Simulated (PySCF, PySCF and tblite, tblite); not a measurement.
**cyclohexanone (C₆H₁₀O): conformers and averaged spectra**

Which conformers does cyclohexanone (C₆H₁₀O) (`O=C1CCCCC1`) populate, and what do their averaged NMR parameters look like?

Programs: PySCF 2.14.0 with density-fitted response routines of our own, and tblite 0.8.0. All values are computed, except where a source is named. Atoms count from 0 throughout.

## 1. The molecule as given

17 atoms, charge 0, multiplicity 1; geometry from: MMFF94s geometry.

Bonds of the start (Å): C1–C2 1.50, C1–C6 1.52, C2–C3 1.54, C2–H7 1.09, C2–H8 1.09, C3–C4 1.53, C3–H10 1.09, C3–H9 1.10, C4–C5 1.53, C4–H11 1.09, C4–H12 1.10, C5–C6 1.52, C5–H13 1.10, C5–H14 1.10, C6–H15 1.11, C6–H16 1.09, O0–C1 1.23.

## 2. GFN2-xTB relaxation, conformer 1

What the job is given:

```
{"job": {"xc": "GFN2-xTB", "basis": "xTB", "kind": "relax"}, "charge": 0, "multiplicity": 1}
O      0.536000    -2.252300    -1.439700
C      0.292300    -1.346800    -0.640100
C     -1.099400    -1.048700    -0.161000
C     -1.355000     0.464900    -0.158600
C     -0.272100     1.199300     0.635600
C      1.108000     0.905200     0.051700
C      1.414500    -0.583500     0.040800
H     -1.817300    -1.528000    -0.831000
H     -1.229600    -1.474400     0.838000
H     -2.339800     0.665000     0.294500
H     -1.380600     0.831600    -1.182400
H     -0.308800     0.904200     1.686100
H     -0.468600     2.280400     0.596700
H      1.880300     1.430900     0.636400
H      1.164200     1.304600    -0.967900
H      1.516800    -0.969400     1.077300
H      2.352200    -0.770700    -0.486200
```

Launch:

```sh
> OMP_NUM_THREADS=1 python ens_run.py task.json out
```

The driver reads the study from task.json and runs its stages one after another.

Log:

```text
step      E/eV     max force
  0    -599.09215    2.221
  1    -599.11136    2.516
  2    -599.14914    0.361
  3    -599.15344    0.213
  4    -599.15659    0.087
  5    -599.15720    0.090
  6    -599.15937    0.104
  7    -599.16017    0.074
  8    -599.16088    0.071
  9    -599.16138    0.059
 10    -599.16206    0.076
 11    -599.16273    0.062
 12    -599.16336    0.059
 13    -599.16391    0.060
 14    -599.16450    0.068
 15    -599.16515    0.069
 16    -599.16567    0.049
 17    -599.16593    0.039
 18    -599.16593    0.039
 19    -599.16603    0.034
 20    -599.16639    0.031
 21    -599.16648    0.033
 22    -599.16666    0.027
 23    -599.16674    0.034
 24    -599.16684    0.032
 25    -599.16694    0.023
 26    -599.16706    0.023
 27    -599.16714    0.026
 28    -599.16727    0.031
 29    -599.16739    0.025
 30    -599.16748    0.021
 31    -599.16754    0.021
 32    -599.16760    0.021
 33    -599.16768    0.025
 34    -599.16780    0.032
 35    -599.16792    0.033
 36    -599.16805    0.026
 37    -599.16817    0.027
 38    -599.16829    0.025
 39    -599.16838    0.020
 40    -599.16846    0.018
 41    -599.16853    0.019
 42    -599.16863    0.025
 43    -599.16871    0.021
 44    -599.16876    0.012
 45    -599.16878    0.012
 46    -599.16879    0.009
 47    -599.16881    0.007
 48    -599.16882    0.010
 49    -599.16883    0.013
 50    -599.16885    0.011
 51    -599.16887    0.010
 52    -599.16889    0.009
 53    -599.16890    0.012
 54    -599.16892    0.013
 55    -599.16893    0.010
 56    -599.16894    0.007
 57    -599.16894    0.004
 58    -599.16894    0.004
```

Hardware: 1 thread of Arm Neoverse N1, shared host.

Gain 0.077 eV; displacement 0.07 Å root mean square.

GFN2-xTB relaxation, conformer 2:

What the job is given:

```
{"job": {"xc": "GFN2-xTB", "basis": "xTB", "kind": "relax"}, "charge": 0, "multiplicity": 1}
O      0.283300     2.632500    -0.860600
C      0.148300     1.475500    -0.490400
C      1.255700     0.775600     0.309700
C      1.203400    -0.712800     0.040000
C     -0.141600    -1.342500     0.442100
C     -1.324400    -0.374300     0.301400
C     -1.095500     0.672700    -0.785500
H      2.220600     1.186700    -0.005200
H      1.108300     0.996100     1.370500
H      2.008500    -1.224400     0.595100
H      1.379200    -0.905900    -1.020900
H     -0.101700    -1.708300     1.470000
H     -0.318300    -2.222100    -0.182900
H     -1.459100     0.136000     1.262700
H     -2.242400    -0.927600     0.110700
H     -1.953300     1.354300    -0.807200
H     -0.978200     0.200500    -1.759200
```

Log:

```text
step      E/eV     max force
  0    -598.99257    1.441
  1    -599.01202    1.578
  2    -599.03172    0.229
  3    -599.03721    0.207
  4    -599.04389    0.145
  5    -599.04496    0.112
  6    -599.04668    0.111
  7    -599.04812    0.129
  8    -599.04986    0.103
  9    -599.05095    0.077
 10    -599.05167    0.067
 11    -599.05217    0.077
 12    -599.05267    0.063
 13    -599.05320    0.061
 14    -599.05376    0.056
 15    -599.05437    0.060
 16    -599.05500    0.061
 17    -599.05556    0.051
 18    -599.05606    0.055
 19    -599.05659    0.057
 20    -599.05722    0.075
 21    -599.05789    0.065
 22    -599.05836    0.048
 23    -599.05860    0.028
 24    -599.05860    0.028
 25    -599.05868    0.027
 26    -599.05882    0.059
 27    -599.05886    0.022
 28    -599.05889    0.025
 29    -599.05893    0.015
 30    -599.05894    0.008
 31    -599.05896    0.010
 32    -599.05897    0.011
 33    -599.05897    0.007
 34    -599.05898    0.004
 35    -599.05898    0.007
 36    -599.05898    0.006
 37    -599.05898    0.004
```

Gain 0.066 eV; displacement 0.06 Å root mean square.

## 3. DFT optimisation, start 1: PBE0-D3(BJ)/def2-SVP

What the job is given:

```
{"job": {"kind": "geom", "xc": "PBE0", "basis": "def2-SVP", "d3": "d3bj", "grid": 1, "maxiter": 40}, "charge": 0, "multiplicity": 1}
O      0.517723    -2.120523    -1.563412
C      0.302124    -1.352191    -0.661033
C     -1.085919    -1.049417    -0.146184
C     -1.346174     0.459115    -0.159893
C     -0.271888     1.196369     0.631436
C      1.104871     0.907794     0.043870
C      1.393586    -0.595604     0.059880
H     -1.821316    -1.576072    -0.756203
H     -1.156369    -1.419168     0.879836
H     -2.332860     0.661004     0.261806
H     -1.345199     0.813607    -1.193023
H     -0.299639     0.874417     1.675275
H     -0.466461     2.270350     0.606863
H      1.876429     1.431431     0.611891
H      1.144691     1.269524    -0.986025
H      1.424798    -0.946952     1.094330
H      2.354607    -0.811654    -0.409325
```

Log:

```text
step      E/eV     max force
  0     -8416.97709   0.6809
  1     -8417.01489   0.4769
  2     -8417.01379   0.4121
  3     -8417.01639   0.0527
  4     -8417.01670   0.0299
  5     -8417.01680   0.0646
  6     -8417.01683   0.0249
  7     -8417.01684   0.0017
```

It took 1.7 min on 1 thread of Arm Neoverse N1, shared host; peak memory 0.6 GiB.

The energy fell by 0.040 eV, and the atoms moved 0.05 Å (root mean square).

## 4. DFT optimisation, start 2: PBE0-D3(BJ)/def2-SVP

What the job is given:

```
{"job": {"kind": "geom", "xc": "PBE0", "basis": "def2-SVP", "d3": "d3bj", "grid": 1, "maxiter": 40}, "charge": 0, "multiplicity": 1}
O      0.279505     2.638626    -0.862500
C      0.158327     1.498898    -0.489456
C      1.219413     0.770057     0.301224
C      1.188154    -0.727338     0.012344
C     -0.143769    -1.355593     0.441604
C     -1.303772    -0.356892     0.340396
C     -1.068998     0.663524    -0.768727
H      2.195511     1.201388     0.072927
H      1.021639     0.951110     1.361570
H      2.013372    -1.219841     0.529037
H      1.341587    -0.876339    -1.058474
H     -0.072329    -1.712056     1.470593
H     -0.344534    -2.224248    -0.187791
H     -1.416653     0.178809     1.285251
H     -2.237272    -0.891539     0.157967
H     -1.929523     1.322718    -0.894672
H     -0.907656     0.150744    -1.721202
```

Log:

```text
step      E/eV     max force
  0     -8416.83109   0.5527
  1     -8416.86477   0.1320
  2     -8416.86544   0.0124
```

Run time: 41 s. Hardware: 1 thread of Arm Neoverse N1, shared host; peak memory 0.6 GiB.

Relaxing gained 0.034 eV and moved the atoms by 0.03 Å on average (rms).

## 5. Shieldings, conformer 1: PBE0/pcSseg-1 in chloroform

What the job is given:

```
{"job": {"xc": "PBE0", "basis": "pcSseg-1", "solvent": "chloroform", "kind": "nmr", "pop": true}, "charge": 0, "multiplicity": 1}
O      0.531943    -2.227042    -1.466299
C      0.305742    -1.378897    -0.637261
C     -1.097940    -1.042138    -0.176787
C     -1.355563     0.466237    -0.146359
C     -0.273000     1.206478     0.630444
C      1.108833     0.916904     0.056121
C      1.406605    -0.583945     0.034323
H     -1.809368    -1.578787    -0.820097
H     -1.203703    -1.448197     0.846557
H     -2.350306     0.666332     0.282100
H     -1.382714     0.847663    -1.182217
H     -0.303233     0.896481     1.691095
H     -0.470401     2.290235     0.618822
H      1.888700     1.443971     0.628015
H      1.162285     1.309653    -0.974502
H      1.479740    -0.953627     1.074153
H      2.355384    -0.819293    -0.468019
```

Log:

```text
coarse grid: 13808 points
cycle   1  E = -309.3237521587  dE =  8.756e-01  |g| = 7.693e-01  |ddm| = 3.572e+00
cycle   2  E = -309.0722743700  dE =  2.515e-01  |g| = 1.398e+00  |ddm| = 1.896e+00
cycle   3  E = -309.4375709005  dE = -3.653e-01  |g| = 1.576e-01  |ddm| = 1.387e+00
cycle   4  E = -309.4430684495  dE = -5.498e-03  |g| = 5.149e-02  |ddm| = 1.582e-01
cycle   5  E = -309.4436731393  dE = -6.047e-04  |g| = 8.460e-03  |ddm| = 4.614e-02
cycle   6  E = -309.4436878305  dE = -1.469e-05  |g| = 2.920e-03  |ddm| = 8.444e-03
cycle   7  E = -309.4436896180  dE = -1.787e-06  |g| = 6.621e-04  |ddm| = 3.111e-03
final grid: 132176 points
cycle   8  E = -309.4973299831  dE = -2.159e-05  |g| = 1.265e-02  |ddm| = 2.878e-02
cycle   9  E = -309.4972553598  dE =  7.462e-05  |g| = 2.349e-02  |ddm| = 2.607e-02
cycle  10  E = -309.4973626560  dE = -1.073e-04  |g| = 1.919e-03  |ddm| = 1.742e-02
cycle  11  E = -309.4973634456  dE = -7.896e-07  |g| = 1.671e-04  |ddm| = 1.480e-03
cycle  12  E = -309.4973634515  dE = -5.938e-09  |g| = 4.986e-05  |ddm| = 2.035e-04
cycle  13  E = -309.4973634520  dE = -5.127e-10  |g| = 1.747e-05  |ddm| = 6.116e-05
converged SCF energy = -309.4973634520

GIAO shielding tensors (ppm)
atom      isotropic    diamagn.    paramagn.     s11        s22        s33       span
  0 O     -306.433     398.561    -704.994   -846.631   -377.785    305.118   1151.749
  1 C      -33.778     248.338    -282.116   -109.470    -99.109    107.246    216.716
  2 C      139.998     250.382    -110.384    125.809    130.925    163.260     37.451
  3 C      155.134     246.747     -91.613    142.937    152.152    170.314     27.377
  4 C      157.405     247.127     -89.721    152.167    158.036    162.013      9.845
  5 C      155.135     246.775     -91.640    142.989    152.100    170.317     27.328
  6 C      139.909     250.408    -110.498    125.830    130.818    163.081     37.251
  7 H       29.148      29.685      -0.537     25.317     27.903     34.224      8.907
  8 H       28.959      29.591      -0.632     26.424     27.157     33.296      6.871
  9 H       29.280      29.085       0.195     24.314     27.457     36.068     11.754
 10 H       29.676      30.179      -0.503     25.583     28.266     35.178      9.594
 11 H       29.727      30.364      -0.638     25.841     28.246     35.093      9.252
 12 H       29.549      29.292       0.257     25.136     27.461     36.048     10.911
 13 H       29.282      29.093       0.188     24.308     27.460     36.076     11.768
 14 H       29.680      30.189      -0.508     25.608     28.261     35.172      9.564
 15 H       28.959      29.610      -0.650     26.421     27.171     33.284      6.863
 16 H       29.148      29.708      -0.560     25.324     27.899     34.220      8.896
```

Run time: 40 s. Hardware: 1 thread of Arm Neoverse N1, shared host; peak memory 0.98 GiB.

In short: HOMO -7.06 eV, LUMO -0.41 eV; dipole 3.92 D.

The fields below are evaluated on a grid from the run's orbitals.

Frontier orbitals at PBE0/pcSseg-1, with the share of their density that lies nearest to each atom:

| orbital | energy (eV) | lies on |
| --- | --- | --- |
| HOMO | -7.06 | O0 56 %; C1, C2, C6 about 10 % each |
| LUMO | -0.41 | C1 43 %; O0 28 %; H8, H15 about 6 % each |

ELF in a plane through or near 8 of the atoms.

Values, 10 rows by 14 columns:
```
0.00 0.00 0.00 0.00 0.00 0.00 0.00 0.00 0.00 0.00 0.00 0.00 0.00 0.00
0.00 0.00 0.00 0.00 0.00 0.02 0.14 0.16 0.07 0.00 0.00 0.00 0.00 0.00
0.00 0.00 0.00 0.00 0.00 0.37 0.78 0.78 0.62 0.06 0.01 0.00 0.00 0.00
0.00 0.00 0.38 0.99 0.97 0.18 0.48 0.39 0.24 0.58 0.99 0.90 0.01 0.00
0.00 0.00 0.27 0.91 0.94 0.21 0.87 0.71 0.51 0.42 0.94 0.68 0.01 0.00
0.00 0.00 0.03 0.22 0.55 0.27 0.49 0.26 0.46 0.45 0.46 0.11 0.00 0.00
0.00 0.00 0.70 0.99 0.99 0.57 0.84 0.38 0.75 0.79 0.99 0.96 0.04 0.00
0.00 0.00 0.01 0.16 0.08 0.06 0.98 1.00 0.49 0.02 0.15 0.05 0.00 0.00
0.00 0.00 0.00 0.00 0.00 0.01 0.40 0.66 0.07 0.00 0.00 0.00 0.00 0.00
0.00 0.00 0.00 0.00 0.00 0.00 0.00 0.00 0.00 0.00 0.00 0.00 0.00 0.00
```
The map spans 9.5 Å across and 10.5 Å up, centred on the molecule. Atoms in the plane (x, y in Å): C1 (0.0, 1.5), C3 (1.3, -0.6), C5 (-1.3, -0.7), H7 (2.1, 1.4), H9 (2.2, -1.2), H12 (0.0, -2.4), H13 (-2.2, -1.2), H16 (-2.1, 1.4).

On the surface of density 0.002 e/bohr³ the electrostatic potential runs from -2.08 V near O0 to 1.04 V near H8.

## 6. Single-point energy, conformer 1: PBE0/def2-TZVP in chloroform

Changed since step 5:

```diff
@@ -1,2 +1,2 @@
-{"job": {"xc": "PBE0", "basis": "pcSseg-1", "solvent": "chloroform", "kind": "nmr", "pop": true}, "charge": 0, "multiplicity": 1}
+{"job": {"xc": "PBE0", "basis": "def2-TZVP", "solvent": "chloroform", "kind": "sp"}, "charge": 0, "multiplicity": 1}
 O      0.531943    -2.227042    -1.466299
```

Log:

```text
coarse grid: 13808 points
cycle   1  E = -309.5350596536  dE =  8.658e-01  |g| = 7.895e-01  |ddm| = 2.993e+00
cycle   2  E = -309.2634037756  dE =  2.717e-01  |g| = 1.450e+00  |ddm| = 7.044e+00
cycle   3  E = -309.6533003856  dE = -3.899e-01  |g| = 1.689e-01  |ddm| = 5.901e+00
cycle   4  E = -309.6593529999  dE = -6.053e-03  |g| = 5.924e-02  |ddm| = 1.907e-01
cycle   5  E = -309.6601610299  dE = -8.080e-04  |g| = 9.089e-03  |ddm| = 5.075e-02
cycle   6  E = -309.6601781026  dE = -1.707e-05  |g| = 2.919e-03  |ddm| = 8.085e-03
cycle   7  E = -309.6601798538  dE = -1.751e-06  |g| = 7.900e-04  |ddm| = 8.778e-03
final grid: 132176 points
cycle   8  E = -309.6465469932  dE = -7.238e-05  |g| = 1.190e-02  |ddm| = 9.343e-02
cycle   9  E = -309.6464828891  dE =  6.410e-05  |g| = 2.180e-02  |ddm| = 2.880e-02
cycle  10  E = -309.6465753913  dE = -9.250e-05  |g| = 2.050e-03  |ddm| = 2.487e-02
cycle  11  E = -309.6465762060  dE = -8.147e-07  |g| = 3.256e-04  |ddm| = 4.015e-03
cycle  12  E = -309.6465762307  dE = -2.475e-08  |g| = 7.516e-05  |ddm| = 3.668e-04
cycle  13  E = -309.6465762319  dE = -1.209e-09  |g| = 2.124e-05  |ddm| = 1.185e-04
cycle  14  E = -309.6465762320  dE = -1.028e-10  |g| = 4.316e-06  |ddm| = 4.049e-05
converged SCF energy = -309.6465762320
```

Run time: 35 s. Hardware: 1 thread of Arm Neoverse N1, shared host; peak memory 1 GiB.

This run: HOMO -7.03 eV, LUMO -0.42 eV; dipole 4.05 D.

## 7. Shieldings, conformer 2: PBE0/pcSseg-1 in chloroform

What the job is given:

```
{"job": {"xc": "PBE0", "basis": "pcSseg-1", "solvent": "chloroform", "kind": "nmr", "pop": false}, "charge": 0, "multiplicity": 1}
O      0.275965     2.640796    -0.856530
C      0.157355     1.498298    -0.487807
C      1.238614     0.770199     0.287678
C      1.197826    -0.732616     0.031620
C     -0.144338    -1.357641     0.442871
C     -1.315705    -0.370011     0.326868
C     -1.085791     0.673995    -0.760596
H      2.207545     1.225674     0.036845
H      1.062411     0.981313     1.359124
H      2.029406    -1.232150     0.551522
H      1.373943    -0.903961    -1.043772
H     -0.087454    -1.727605     1.479198
H     -0.334346    -2.244234    -0.182896
H     -1.455399     0.156440     1.285941
H     -2.257184    -0.910365     0.145185
H     -1.933629     1.363092    -0.885531
H     -0.936217     0.180806    -1.739630
```

Log:

```text
coarse grid: 13808 points
cycle   1  E = -309.3164912672  dE =  8.731e-01  |g| = 7.738e-01  |ddm| = 3.615e+00
cycle   2  E = -309.0606149492  dE =  2.559e-01  |g| = 1.409e+00  |ddm| = 1.924e+00
cycle   3  E = -309.4313128489  dE = -3.707e-01  |g| = 1.599e-01  |ddm| = 1.412e+00
cycle   4  E = -309.4369633324  dE = -5.650e-03  |g| = 5.179e-02  |ddm| = 1.627e-01
cycle   5  E = -309.4375762916  dE = -6.130e-04  |g| = 8.404e-03  |ddm| = 4.802e-02
cycle   6  E = -309.4375907652  dE = -1.447e-05  |g| = 2.886e-03  |ddm| = 8.698e-03
cycle   7  E = -309.4375925074  dE = -1.742e-06  |g| = 6.516e-04  |ddm| = 3.150e-03
final grid: 132176 points
cycle   8  E = -309.4919541648  dE = -2.657e-05  |g| = 1.239e-02  |ddm| = 3.006e-02
cycle   9  E = -309.4918855465  dE =  6.862e-05  |g| = 2.262e-02  |ddm| = 2.594e-02
cycle  10  E = -309.4919856944  dE = -1.001e-04  |g| = 2.040e-03  |ddm| = 1.734e-02
cycle  11  E = -309.4919865615  dE = -8.671e-07  |g| = 2.198e-04  |ddm| = 1.568e-03
cycle  12  E = -309.4919865721  dE = -1.061e-08  |g| = 5.016e-05  |ddm| = 2.686e-04
cycle  13  E = -309.4919865726  dE = -5.081e-10  |g| = 1.705e-05  |ddm| = 5.725e-05
converged SCF energy = -309.4919865726

GIAO shielding tensors (ppm)
atom      isotropic    diamagn.    paramagn.     s11        s22        s33       span
  0 O     -300.487     398.641    -699.128   -846.036   -382.761    327.337   1173.372
  1 C      -36.575     249.199    -285.774   -110.341    -97.874     98.491    208.832
  2 C      144.549     250.665    -106.116    131.909    135.018    166.720     34.811
  3 C      164.990     247.340     -82.350    153.787    166.852    174.330     20.544
  4 C      164.649     245.493     -80.844    157.258    167.962    168.726     11.468
  5 C      164.999     247.338     -82.339    153.749    166.878    174.370     20.621
  6 C      144.481     250.662    -106.181    131.762    134.960    166.721     34.959
  7 H       29.184      29.450      -0.266     24.764     28.304     34.482      9.718
  8 H       28.998      29.679      -0.682     25.693     27.483     33.817      8.124
  9 H       29.484      29.056       0.428     24.379     27.744     36.330     11.951
 10 H       29.669      30.396      -0.727     25.279     27.837     35.891     10.613
 11 H       29.604      29.438       0.167     24.599     28.039     36.174     11.575
 12 H       29.606      29.442       0.164     24.601     28.043     36.173     11.572
 13 H       29.677      30.398      -0.721     25.285     27.844     35.903     10.618
 14 H       29.484      29.056       0.428     24.376     27.745     36.330     11.953
 15 H       29.184      29.462      -0.278     24.772     28.305     34.475      9.703
 16 H       28.987      29.673      -0.686     25.681     27.482     33.799      8.119
```

Run time: 29 s. Hardware: 1 thread of Arm Neoverse N1, shared host; peak memory 1.1 GiB.

This run: HOMO -7.05 eV, LUMO -0.33 eV; dipole 3.84 D.

## 8. Single-point energy, conformer 2: PBE0/def2-TZVP in chloroform

Changed since step 7:

```diff
@@ -1,2 +1,2 @@
-{"job": {"xc": "PBE0", "basis": "pcSseg-1", "solvent": "chloroform", "kind": "nmr", "pop": false}, "charge": 0, "multiplicity": 1}
+{"job": {"xc": "PBE0", "basis": "def2-TZVP", "solvent": "chloroform", "kind": "sp"}, "charge": 0, "multiplicity": 1}
 O      0.275965     2.640796    -0.856530
```

Log:

```text
coarse grid: 13808 points
cycle   1  E = -309.5280959102  dE =  8.636e-01  |g| = 7.937e-01  |ddm| = 3.026e+00
cycle   2  E = -309.2510048992  dE =  2.771e-01  |g| = 1.461e+00  |ddm| = 5.180e+00
cycle   3  E = -309.6473687217  dE = -3.964e-01  |g| = 1.711e-01  |ddm| = 4.280e+00
cycle   4  E = -309.6535609388  dE = -6.192e-03  |g| = 5.981e-02  |ddm| = 1.668e-01
cycle   5  E = -309.6543866737  dE = -8.257e-04  |g| = 9.041e-03  |ddm| = 5.040e-02
cycle   6  E = -309.6544035878  dE = -1.691e-05  |g| = 2.864e-03  |ddm| = 8.328e-03
cycle   7  E = -309.6544052697  dE = -1.682e-06  |g| = 7.854e-04  |ddm| = 6.733e-03
final grid: 132176 points
cycle   8  E = -309.6411999192  dE = -7.692e-05  |g| = 1.167e-02  |ddm| = 9.765e-02
cycle   9  E = -309.6411409975  dE =  5.892e-05  |g| = 2.103e-02  |ddm| = 2.703e-02
cycle  10  E = -309.6412270533  dE = -8.606e-05  |g| = 2.122e-03  |ddm| = 2.095e-02
cycle  11  E = -309.6412278974  dE = -8.441e-07  |g| = 4.070e-04  |ddm| = 3.206e-03
cycle  12  E = -309.6412279362  dE = -3.876e-08  |g| = 7.752e-05  |ddm| = 3.962e-04
cycle  13  E = -309.6412279375  dE = -1.297e-09  |g| = 1.875e-05  |ddm| = 9.313e-05
cycle  14  E = -309.6412279376  dE = -7.958e-11  |g| = 4.896e-06  |ddm| = 2.989e-05
converged SCF energy = -309.6412279376
```

It took 37 s on 1 thread of Arm Neoverse N1, shared host; peak memory 1.1 GiB.

This run: HOMO -7.03 eV, LUMO -0.34 eV; dipole 3.99 D.

(Continued in part 2 of 2.)
